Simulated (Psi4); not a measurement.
# GeHF3 (SMILES [F][GeH]([F])[F]): a chain of runs

We compute a structure relaxation (singlet GeHF3, PBE0/def2-SVPD), then the energy (doublet [GeHF3]+, UPBE0/def2-SVPD), then a geometry optimisation (doublet [GeHF3]+, UPBE0/def2-SVPD), then the energy (doublet [GeHF3]−, UPBE0/def2-SVPD), then a structure relaxation (doublet [GeHF3]−, UPBE0/def2-SVPD) of F3GeH. 

The calculation is run with Psi4 1.11.

## (1) The system as given

GeHF3 has 5 atoms, charge 0, and is taken as a singlet. SMILES: `[F][GeH]([F])[F]`. The coordinates come from a PBE0-D4/def2-TZVP relaxation. The run starts from this shape.

Bond lengths: F1–Ge2 1.707 Å, Ge2–F3 1.707 Å, Ge2–F4 1.707 Å, Ge2–H5 1.516 Å. Angles: F1–Ge2–F3 106.4°, F1–Ge2–F4 106.4°, F3–Ge2–F4 106.4°, F1–Ge2–H5 112.4°, F3–Ge2–H5 112.4°, F4–Ge2–H5 112.4°.

## (2) A geometry optimisation at PBE0/def2-SVPD (density fitting) (run 1)

File job.inp:

```
memory 1600 mb

molecule {
  0 1
  F
  Ge 1 1.707175
  F 2 1.70729 1 106.38547
  F 2 1.70727 1 106.38994 3 -113.13713
  H 2 1.516245 1 112.4061 3 123.43123
  symmetry c1
}

set globals {
  basis def2-SVPD
}

optimize("pbe0")
```

Launch:

```sh
$ psi4 job.inp job.out -n 1
```

job.out:

```text
Psi4 1.11 release

gradient() will perform analytic gradient computation.

   => Loading Basis Set <=

    Name: DEF2-SVPD
    Role: ORBITAL
    Keyword: BASIS

         ---------------------------------------------------------
                                   SCF
                              RKS Reference
                        1 Threads,   1525 MiB Core
         ---------------------------------------------------------

  ==> Geometry <==

    Molecular point group: c1
    Full point group: C1

    Geometry (in Angstrom), charge = 0, multiplicity = 1:

       Center              X                  Y                   Z               Mass
    ------------   -----------------  -----------------  -----------------  -----------------
         F            0.207963949776     0.137298945316    -1.604474669023    18.998403162730
         GE           0.207963949776     0.137298945316     0.102700330977    73.921177761000
         F            0.207963949776    -1.500650400872     0.584323714361    18.998403162730
         F           -1.298188103923     0.780881180241     0.584445856048    18.998403162730
         H            1.377813522538     0.909587823628     0.680645627324     1.007825032230

  Running in c1 symmetry.

  Rotational constants: A =      0.19187  B =      0.19186  C =      0.11872 [cm^-1]
  Rotational constants: A =   5752.20717  B =   5751.95660  C =   3559.20951 [MHz]
  Nuclear repulsion =  331.339383759897203

  Charge       = 0
  Multiplicity = 1
  Electrons    = 60
  Nalpha       = 30
  Nbeta        = 30

  ==> Algorithm <==

  SCF Algorithm Type is DF.
  DIIS enabled.
  MOM disabled.
  Fractional occupation disabled.
  Guess Type is SAD.
  Energy threshold   = 1.00e-08
  Density threshold  = 1.00e-08
  Integral threshold = 1.00e-12

  ==> Primary Basis <==

  Basis Set: DEF2-SVPD
    Blend: DEF2-SVPD
    Number of shells: 45
    Number of basis functions: 115
    Number of Cartesian functions: 125
    Spherical Harmonics?: true
    Max angular momentum: 2

  ==> DFT Potential <==

   => LibXC <=

    Version 7.1.2

   => Composite Functional: PBE0 <=

    PBE0 Hyb-GGA Exchange-Correlation Functional

    Deriv               =              1
    GGA                 =           TRUE
    Meta                =          FALSE

    Exchange Hybrid     =           TRUE
    MP2 Hybrid          =          FALSE

   => Exchange Functionals <=

    0.7500   Perdew, Burke & Ernzerhof

   => Exact (HF) Exchange <=

    0.2500               HF

   => Correlation Functionals <=

    1.0000   Perdew, Burke & Ernzerhof

   => LibXC Density Thresholds  <==

    XC_HYB_GGA_XC_PBEH:  1.00E-15

   => Molecular Quadrature <=

    Radial Scheme          =       TREUTLER
    Pruning Scheme         =           NONE
    Nuclear Scheme         =       TREUTLER

    Blocking Scheme        =         OCTREE
    BS radius alpha        =              1
    Pruning alpha          =              1
    Radial Points          =             75
    Spherical Points       =            302
    Total Points           =         109789
    Total Blocks           =            890
    Max Points             =            256
    Max Functions          =            113
    Weights Tolerance      =       1.00E-15

   => Loading Basis Set <=

    Name: (DEF2-SVPD AUX)
    Role: JKFIT
    Keyword: DF_BASIS_SCF

  ==> Integral Setup <==

  DFHelper Memory: AOs need 0.056 GiB; user supplied 0.822 GiB.
  SCF_SUBTYPE=INCORE selected. In-core MEM_DF algorithm will be used.
  Using in-core AOs.

  ==> MemDFJK: Density-Fitted J/K Matrices <==

    J tasked:                   Yes
    K tasked:                   Yes
    wK tasked:                   No
    Memory [MiB]:               841
    Algorithm:                 Core
    Schwarz Cutoff:           1E-12
    Mask sparsity (%):       0.9074
    Fitting Condition:        1E-10

   => Auxiliary Basis Set <=

  Basis Set: (DEF2-SVPD AUX)
    Blend: DEF2-UNIVERSAL-JKFIT
    Number of shells: 141
    Number of basis functions: 515
    Number of Cartesian functions: 670
    Spherical Harmonics?: true
    Max angular momentum: 5

  Cached 100.0% of DFT collocation blocks in 0.296 [GiB].

  Minimum eigenvalue in the overlap matrix is 5.3209533383E-04.
  Reciprocal condition number of the overlap matrix is 7.8757351821E-05.
    Using symmetric orthogonalization.

  ==> Pre-Iterations <==

  SCF Guess: Superposition of Atomic Densities via on-the-fly atomic UHF (no occupation information).

   -------------------------
    Irrep   Nso     Nmo
   -------------------------
     A        115     115
   -------------------------
    Total     115     115
   -------------------------

  ==> Iterations <==

                           Total Energy        Delta E     RMS |[F,P]|

[... 5 lines left out ...]
   @DF-RKS iter   5: -2376.22096855112113   -7.33827e-03   1.97736e-05 DIIS
[... 44 lines left out ...]
    One-Electron Energy =               -3971.7533584663328838
[... 145 lines left out ...]
	Measures of convergence in internal coordinates in au.
[... 152 lines left out ...]
   @DF-RKS iter   6: -2376.22135721762288   -2.32376e-10   8.55333e-08 DIIS
[... 24 lines left out ...]
    VV10 Nonlocal Energy =                  0.0000000000000000
[... 207 lines left out ...]
                           Total Energy        Delta E     RMS |[F,P]|
[... 22 lines left out ...]
  @DF-RKS Final Energy: -2376.22136906563901
[... 69 lines left out ...]
    Weights Tolerance      =       1.00E-15
[... 152 lines left out ...]
   @DF-RKS iter   4: -2376.22136679039477   -1.13259e-08   1.64607e-07 DIIS
[... 24 lines left out ...]
    Empirical Dispersion Energy =           0.0000000000000000
[... 188 lines left out ...]
    Weights Tolerance      =       1.00E-15
[... 36 lines left out ...]
    Final Occupation by Irrep:
[... 32 lines left out ...]
 Dipole Z            :          0.3256604            0.0801604            0.4058208
[... 194 lines left out ...]
   @DF-RKS iter   3: -2376.22136570323164   -1.38325e-08   1.07475e-06 DIIS
[... 24 lines left out ...]
    Empirical Dispersion Energy =           0.0000000000000000
[... 188 lines left out ...]
    Weights Tolerance      =       1.00E-15
[... 41 lines left out ...]
  @DF-RKS Final Energy: -2376.22137107901244
[... 69 lines left out ...]
    Weights Tolerance      =       1.00E-15
[... 152 lines left out ...]
   @DF-RKS iter   4: -2376.22136584092414   -5.69844e-09   9.50373e-08 DIIS
[... 24 lines left out ...]
    Empirical Dispersion Energy =           0.0000000000000000
[... 188 lines left out ...]
    Weights Tolerance      =       1.00E-15
[... 36 lines left out ...]
    Final Occupation by Irrep:
[... 32 lines left out ...]
 Dipole Z            :          0.3205041            0.0818692            0.4023733
[... 194 lines left out ...]
   @DF-RKS iter   3: -2376.22132283750398   -7.02698e-08   9.48639e-07 DIIS
[... 24 lines left out ...]
    DFT Exchange-Correlation Energy =     -83.3296469526582086
[... 119 lines left out ...]
	  Convergence Criteria     1.00e-06 *    3.00e-04 *             o    1.20e-03 *             o
[... 99 lines left out ...]
  Energy and wave function converged.
[... 38 lines left out ...]
 Dipole Y            :          0.4294145            0.1063801            0.5357947
[... 234 lines left out ...]
                           Total Energy        Delta E     RMS |[F,P]|
[... 22 lines left out ...]
  @DF-RKS Final Energy: -2376.22128648671605
[... 69 lines left out ...]
    Weights Tolerance      =       1.00E-15
[... 152 lines left out ...]
   @DF-RKS iter   4: -2376.22133923495221   -6.01904e-09   7.63114e-08 DIIS
[... 24 lines left out ...]
    Empirical Dispersion Energy =           0.0000000000000000
[... 188 lines left out ...]
    Weights Tolerance      =       1.00E-15
[... 30 lines left out ...]
  Energy and wave function converged.
[... 38 lines left out ...]
 Dipole Y            :          0.4336217            0.1053872            0.5390089
[... 194 lines left out ...]
   @DF-RKS iter   2: -2376.22135960247442   -1.16293e-08   1.97545e-06 DIIS
[... 24 lines left out ...]
    DFT Exchange-Correlation Energy =     -83.3292897596055298
[... 119 lines left out ...]
	  Convergence Criteria     1.00e-06 *    3.00e-04 *             o    1.20e-03 *             o
[... 110 lines left out ...]
  Energy and wave function converged.
[... 38 lines left out ...]
 Dipole Y            :          0.4357954            0.1053901            0.5411854
[... 194 lines left out ...]
   @DF-RKS iter   2: -2376.22136746038541   -1.06838e-08   6.22477e-07 DIIS
[... 24 lines left out ...]
    DFT Exchange-Correlation Energy =     -83.3300634950039694
[... 119 lines left out ...]
	  Convergence Criteria     1.00e-06 *    3.00e-04 *             o    1.20e-03 *             o
[... 99 lines left out ...]
  Energy and wave function converged.
[... 17 lines left out ...]
    Virtual:

      31A     -0.032277    32A     -0.001154    33A     -0.000612
      34A      0.026445    35A      0.105589    36A      0.119442
      37A      0.119484    38A      0.140118    39A      0.149036
[... 24 lines of this table left out ...]
     112A      3.407429   113A      3.434956   114A      3.569888
     115A      3.570218

    Final Occupation by Irrep:
              A
    DOCC [    30 ]
    NA   [    30 ]
    NB   [    30 ]

  @DF-RKS Final Energy: -2376.22136615250520

   => Energetics <=

    Nuclear Repulsion Energy =            328.8213520145089888
    One-Electron Energy =               -3966.6968395268954737
    Two-Electron Energy =                1344.9843076993056457
    DFT Exchange-Correlation Energy =     -83.3301863394243583
    Empirical Dispersion Energy =           0.0000000000000000
    VV10 Nonlocal Energy =                  0.0000000000000000
    Total Energy =                      -2376.2213661525051975

Computation Completed

Properties will be evaluated at   0.000000,   0.000000,   0.000000 [a0]

Properties computed using the SCF density matrix

 Multipole Moments:

 ------------------------------------------------------------------------------------
     Multipole            Electronic (a.u.)      Nuclear  (a.u.)        Total (a.u.)
 ------------------------------------------------------------------------------------

 L = 1.  Multiply by 2.5417464519 to convert [e a0] to [Debye]
 Dipole X            :          0.6603812            0.1552342            0.8156154
 Dipole Y            :          0.4372757            0.1058679            0.5431437
 Dipole Z            :          0.3278805            0.0773305            0.4052110
 Magnitude           :                                                    1.0603912

 ------------------------------------------------------------------------------------

	total time  =          5 seconds =       0.08 minutes

         ------------------------------------------------------------
                                   SCF GRAD
         ------------------------------------------------------------

  ==> Geometry <==

    Molecular point group: c1
    Full point group: C1

    Geometry (in Angstrom), charge = 0, multiplicity = 1:

       Center              X                  Y                   Z               Mass
    ------------   -----------------  -----------------  -----------------  -----------------
         F            0.211032508184     0.140651460686    -1.616525491740    18.998403162730
         GE           0.211032508184     0.140651460686     0.104883109407    73.921177761000
         F            0.211032508184    -1.510955884774     0.590336201572    18.998403162730
         F           -1.316172339640     0.774259894437     0.581808526714    18.998403162730
         H            1.376072039359     0.919576930450     0.684088909483     1.007825032230

  Nuclear repulsion =  328.821352014508989

   => Molecular Quadrature <=

    Radial Scheme          =       TREUTLER
    Pruning Scheme         =           NONE
    Nuclear Scheme         =       TREUTLER

    Blocking Scheme        =         OCTREE
    BS radius alpha        =              1
    Pruning alpha          =              1
    Radial Points          =             75
    Spherical Points       =            302
    Total Points           =         109764
    Total Blocks           =            896
    Max Points             =            255
    Max Functions          =            113
    Weights Tolerance      =       1.00E-15

  -Total Gradient:
     Atom            X                  Y                   Z
    ------   -----------------  -----------------  -----------------
       1       -0.000119692408    -0.000010224551    -0.000074384788
       2       -0.000166275925     0.000012165504    -0.000021975657
       3       -0.000102375052     0.000375074120    -0.000048639533
       4        0.000161498610    -0.000078100923    -0.000097112754
       5        0.000042800747     0.000025415274    -0.000083042492

	total time  =          2 seconds =       0.03 minutes

    			-----------------------------------------

    			 OPTKING 3.0: for geometry optimizations

    			        with contributions from

    			-----------------------------------------

	                            ===> Fragment 1 <==

	 Z (Atomic Numbers)          Masses                          Geom
	       9.000000            18.998403          0.39879364  0.26579274 -3.05479045
	      32.000000            73.921178          0.39879364  0.26579274  0.19820035
	       9.000000            18.998403          0.39879364 -2.85529281  1.11557374
	       9.000000            18.998403         -2.48720526  1.46313915  1.09945877
	       1.000000             1.007825          2.60039928  1.73774855  1.29274068

	 - Coordinate -           - BOHR/RAD -       - ANG/DEG -
	 R(1,2)           =         3.252991           1.721409
	 R(2,3)           =         3.253114           1.721474
	 R(2,4)           =         3.251906           1.720835
[... 18 lines of this table left out ...]
	 O(5,2,3,4)       =        -0.874845         -50.124906

	        --- Internal Coordinate Step in ANG or DEG, aJ/ANG or AJ/DEG ---
	-------------------------------------------------------------------------------
	           Coordinate      Previous         Force          Change          New
	           ----------      --------        ------          ------        ------
	               R(1,2)       1.72141       -0.00005       -0.00002       1.72139
	               R(2,3)       1.72147        0.00241        0.00046       1.72193
	               R(2,4)       1.72083        0.00193        0.00034       1.72118
[... 18 lines of this table left out ...]
	           O(5,2,3,4)     -50.12491       -0.00000       -0.01085     -50.13576
	-------------------------------------------------------------------------------

	                                 ==> Convergence Check <==

	Measures of convergence in internal coordinates in au.

	Criteria marked as inactive (o), active & met (*), and active & unmet ( ).

	----------------------------------------------------------------------------------------------
	   Step    Total Energy     Delta E     Max Force     RMS Force      Max Disp      RMS Disp
	----------------------------------------------------------------------------------------------
	  Convergence Criteria     1.00e-06 *    3.00e-04 *             o    1.20e-03 *             o
	----------------------------------------------------------------------------------------------
	    20   -2376.22136615    1.31e-06      2.92e-04 *    8.81e-05 o    8.64e-04 *    4.45e-04 o  ~
	----------------------------------------------------------------------------------------------

Next Geometry in Ang
	Fragment 1 (Ang)

	    F   0.2110233767   0.1401657171  -1.6165081853
	   Ge   0.2109371389   0.1406442591   0.1048789244
	    F   0.2114816440  -1.5115749927   0.5898717427
	    F  -1.3162396065   0.7751127337   0.5819886021
	    H   1.3757946712   0.9198361443   0.6843601716

    Final optimized geometry and variables:
    Molecular point group: c1
    Full point group: C1

    Geometry (in Angstrom), charge = 0, multiplicity = 1:

    F
    GE            1    1.721409
    F             2    1.721474      1  106.379521
    F             2    1.720835      1  106.090045      3 -112.532638
    H             2    1.516417      1  112.454940      3  123.766009

    Psi4 run time: 0:02:30.54

[set-up sections that repeat, and orbital energies of the middle runs, are left out above]
```

The script printed:

```text
Optimizer: Optimization complete!
```

Wall time 2.5 min (1 thread of Intel Xeon Platinum 8259CL at 2.50GHz (Skylake/Cascade Lake), shared host); peak memory 0.67 GiB.

The path in brief:

| step | energy from the first frame kept (eV) | largest force (eV/Å) |
| --- | --- | --- |
| 0 | 0.0000 | 0.5786 |
| 1 | -0.0105 | 0.0572 |
| 2 | -0.0108 | 0.0290 |
| 3 | -0.0107 | 0.0409 |
| 4 | -0.0101 | 0.0210 |
| 5 | -0.0107 | 0.0370 |
| 6 | -0.0109 | 0.0177 |
| 7 | -0.0107 | 0.0167 |
| 8 | -0.0097 | 0.0343 |
| 9 | -0.0095 | 0.0127 |
| 10 | -0.0097 | 0.0174 |
| 11 | -0.0089 | 0.0389 |
| 12 | -0.0101 | 0.0165 |
| 13 | -0.0086 | 0.1030 |
| 14 | -0.0100 | 0.0596 |
| 15 | -0.0091 | 0.0110 |
| 16 | -0.0105 | 0.0423 |
| 17 | -0.0105 | 0.0209 |
| 18 | -0.0108 | 0.0250 |
| 19 | -0.0107 | 0.0202 |

After the run. Bond lengths: F1–Ge2 1.721 Å, Ge2–F3 1.721 Å, Ge2–F4 1.721 Å, Ge2–H5 1.516 Å. Angles: F1–Ge2–F3 106.4°, F1–Ge2–F4 106.1°, F3–Ge2–F4 106.0°, F1–Ge2–H5 112.5°, F3–Ge2–H5 112.7°, F4–Ge2–H5 112.8°.

## (3) The doublet cation: a single-point energy at UPBE0/def2-SVPD (density fitting) (run 2)

File job.in:

```
memory 1.6 GB

molecule geom {
  1 2
  F
  Ge 1 1.721409
  F 2 1.721474 1 106.37949
  F 2 1.720835 1 106.09003 3 -112.53261
  H 2 1.516417 4 112.75859 3 -123.67058
  units angstrom
  symmetry c1
}

set basis def2-SVPD
set reference uks

energy("pbe0")
print_variables()
```

Launch:

```sh
$ psi4 job.in job.out -n 1
```

job.out, shortened:

```text
[...]
  Running in c1 symmetry.
[...]
  Nuclear repulsion =  328.821296931791721
[...]
  Multiplicity = 2
[...]
  Nalpha       = 30
  Nbeta        = 29
[...]
    Number of basis functions: 115
[...]
   @DF-UKS iter   1: -2374.62015256290942   -1.94438e+00   2.04178e-02 ADIIS/DIIS
[...]
   @DF-UKS iter  11: -2375.70283075540783   -1.82724e-07   6.85641e-07 DIIS
[...]
   @S^2 Observed:                7.628812732E-01
[...]
  @DF-UKS Final Energy: -2375.70283075540783
   => Energetics <=
    Nuclear Repulsion Energy =            328.8212969317917214
    One-Electron Energy =               -3949.4764254729861932
    Two-Electron Energy =                1327.9615986353262542
    DFT Exchange-Correlation Energy =     -83.0093008495395992
    Empirical Dispersion Energy =           0.0000000000000000
    VV10 Nonlocal Energy =                  0.0000000000000000
    Total Energy =                      -2375.7028307554073763
[...]
```

It took 12 s on 1 thread of Intel Xeon Platinum 8259CL at 2.50GHz (Skylake/Cascade Lake), shared host; peak memory 0.57 GiB.

[end of part 1 of 3]
